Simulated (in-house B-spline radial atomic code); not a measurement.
# Fr⁸¹⁺: a test of the number of damped steps

Aim: see how the result and the number of iterations for Fr⁸¹⁺ depend on the number of damped steps.

Program: in-house B-spline radial atomic code version 1. Level of theory: non-relativistic SCAN, spherical fractional occupations, point nucleus, basis-set limit. These are calculated values, not measurements, unless marked.

### Step 1. Starting point

* element: francium (Z = 87)
* charge: +81
* electrons: 6
* configuration: [He] 2s2 2p2
* Hamiltonian: non-relativistic
* nucleus: point

The outer shells:

[He] 2s2 2p2
```
[He] core
2s [↑↓]
2p [↑ ][↑ ][  ]
```

The boxes only draw the filling; these runs are spin-restricted and spherical.

A run counts as converged when the orbital gradient is under the tolerance times 87 hartree (or under the basis's noise floor) and the energy moved by less than 1e-8 hartree times the root of its size. Energy differences under 3e-05 hartree are noise.

Settings of the run:

```ini
Z = 87
electrons = 6.0
configuration = [He] 2s2 2p2
hamiltonian = nr
method = scan,scan
spin_polarised = False
knot_spacing = 0.22
spline_order = 8
gauss_points = 12
box_radius = 0.73
max_iterations = 70
damping = 0.5
damped_steps = 3
diis_vectors = 10
tolerance = 1e-08
start = Thomas-Fermi
```

From the earlier run of the reference: total energy -11070.087547 hartree. Levels, eight at most:

```tsv
orbital	occupation	energy (eV)	<r> (bohr)
1s	2	-98990.4	0.01735
2s	2	-23652.6	0.07066
2p	2	-23360.8	0.05938
```

### Step 2. Number of damped steps 0

Settings: those of step 1 with these lines changed.

```diff
@@ -12,3 +12,3 @@
 damping = 0.5
-damped_steps = 3
+damped_steps = 0
 diis_vectors = 10
```

Started as:

```bash
> python run_scf.py task.json out
```

The settings of every run stand in task.json; they run in order.

Results of the run (chosen fields of its result record, rounded):

```text
{
  "status": "converged",
  "scf [iteration, energy, orbital gradient]": [
    [1, -11070.0859654, 0.164],
    [2, -11070.0875471, 0.00129],
    [3, -11070.0875472, 7.31e-06],
    [4, -11070.0875472, 8.12e-08]
  ],
  "energy [hartree]": {"total": -11070.0875472, "kinetic": 11069.8562118, "nuclear": -22420.1759873, "coulomb": 372.63214771, "xc": -92.3999194045},
  "orbitals [hartree, bohr; first row names the columns]": [
    ["name", "occ", "eps", "<r>"],
    ["1s", 2.0, -3637.8297, 0.017348],
    ["2s", 2.0, -869.21663, 0.070656],
    ["2p", 2.0, -858.49196, 0.059375]
  ],
  "sum_r [bohr^k]": {"-1": 257.7032, "1": 0.2947595, "2": 0.02093597},
  "energy_minus_base [hartree]": 1.20053301e-10
}
```

Run time: 0.04 s. Hardware: 1 thread, shared host.

energy_minus_base is the energy less that of the reference run. Meta-GGA runs start from a PBE run whose iterations are not counted.

### Step 3. Number of damped steps 1

Settings: those of step 2 with these lines changed.

```diff
@@ -12,3 +12,3 @@
 damping = 0.5
-damped_steps = 0
+damped_steps = 1
 diis_vectors = 10
```

Result record:

```text
{
  "status": "converged",
  "scf [iteration, energy, orbital gradient]": [
    [1, -11070.0859654, 0.164],
    [2, -11070.0875471, 0.00129],
    [3, -11070.0875472, 1.08e-05],
    [4, -11070.0875472, 7.83e-08]
  ],
  "energy [hartree]": {"total": -11070.0875472, "kinetic": 11069.856212, "nuclear": -22420.1759875, "coulomb": 372.632147715, "xc": -92.3999194054},
  "orbitals [hartree, bohr; first row names the columns]": [
    ["name", "occ", "eps", "<r>"],
    ["1s", 2.0, -3637.8297, 0.017348],
    ["2s", 2.0, -869.21663, 0.070656],
    ["2p", 2.0, -858.49196, 0.059375]
  ],
  "sum_r [bohr^k]": {"-1": 257.7032, "1": 0.2947595, "2": 0.02093597},
  "energy_minus_base [hartree]": 1.12777343e-10
}
```

Run time: 0.04 s. Hardware: 1 thread, shared host.

### Step 4. Number of damped steps 8

Settings: those of step 3 with these lines changed.

```diff
@@ -12,3 +12,3 @@
 damping = 0.5
-damped_steps = 1
+damped_steps = 8
 diis_vectors = 10
```

Result record:

```text
{
  "status": "converged",
  "scf [iteration, energy, orbital gradient]": [
    [1, -11070.0859654, 0.164],
    [2, -11070.0875471, 0.00129],
    [3, -11070.0875472, 0.00065],
    [4, -11070.0875472, 0.000328],
    [5, -11070.0875472, 0.000165],
    [6, -11070.0875472, 8.33e-05],
    [7, -11070.0875472, 4.2e-05],
    [8, -11070.0875472, 2.12e-05],
    [9, -11070.0875472, 1.07e-05],
    [10, -11070.0875472, 9.05e-08]
  ],
  "energy [hartree]": {"total": -11070.0875472, "kinetic": 11069.856219, "nuclear": -22420.1759946, "coulomb": 372.632147891, "xc": -92.3999194392},
  "orbitals [hartree, bohr; first row names the columns]": [
    ["name", "occ", "eps", "<r>"],
    ["1s", 2.0, -3637.8297, 0.017348],
    ["2s", 2.0, -869.21663, 0.070656],
    ["2p", 2.0, -858.49196, 0.059375]
  ],
  "sum_r [bohr^k]": {"-1": 257.7032, "1": 0.2947595, "2": 0.02093597},
  "energy_minus_base [hartree]": 1.16415322e-10
}
```

It took 0.06 s on 1 thread, shared host.

### Step 5. Number of damped steps 30

Settings: those of step 4 with these lines changed.

```diff
@@ -12,3 +12,3 @@
 damping = 0.5
-damped_steps = 8
+damped_steps = 30
 diis_vectors = 10
```

Result record:

```text
{
  "status": "converged",
  "scf [iteration, energy, orbital gradient]": [
    [1, -11070.0859654, 0.164],
    [2, -11070.0875471, 0.00129],
    [3, -11070.0875472, 0.00065],
    [4, -11070.0875472, 0.000328],
    [5, -11070.0875472, 0.000165],
    [6, -11070.0875472, 8.33e-05],
    [7, -11070.0875472, 4.2e-05],
    [8, -11070.0875472, 2.12e-05],
    [9, -11070.0875472, 1.07e-05],
    [10, -11070.0875472, 5.38e-06],
    [11, -11070.0875472, 2.71e-06],
    [12, -11070.0875472, 1.37e-06],
    [13, -11070.0875472, 6.9e-07]
  ],
  "energy [hartree]": {"total": -11070.0875472, "kinetic": 11069.856209, "nuclear": -22420.1759843, "coulomb": 372.632147571, "xc": -92.3999193715},
  "orbitals [hartree, bohr; first row names the columns]": [
    ["name", "occ", "eps", "<r>"],
    ["1s", 2.0, -3637.8297, 0.017348],
    ["2s", 2.0, -869.21663, 0.070656],
    ["2p", 2.0, -858.49196, 0.059375]
  ],
  "sum_r [bohr^k]": {"-1": 257.7032, "1": 0.2947595, "2": 0.02093597},
  "energy_minus_base [hartree]": 1.03682396e-10
}
```

Wall time 0.07 s (1 thread, shared host).

### Step 6. What each setting did

| run | outcome | iterations | energy less the reference (hartree) |
| --- | --- | --- | --- |
| reference | converged | 6 | 0 |
| number of damped steps 0 | converged | 4 | below noise |
| number of damped steps 1 | converged | 4 | below noise |
| number of damped steps 8 | converged | 10 | below noise |
| number of damped steps 30 | converged | 13 | below noise |

Of 4 changed inputs, 4 gave the reference energy within 3e-05 hartree. Among the runs that reach the reference energy the iterations number 4 to 13, against 6: this setting changes the number of steps, not the answer. No value tried here spoils the result.
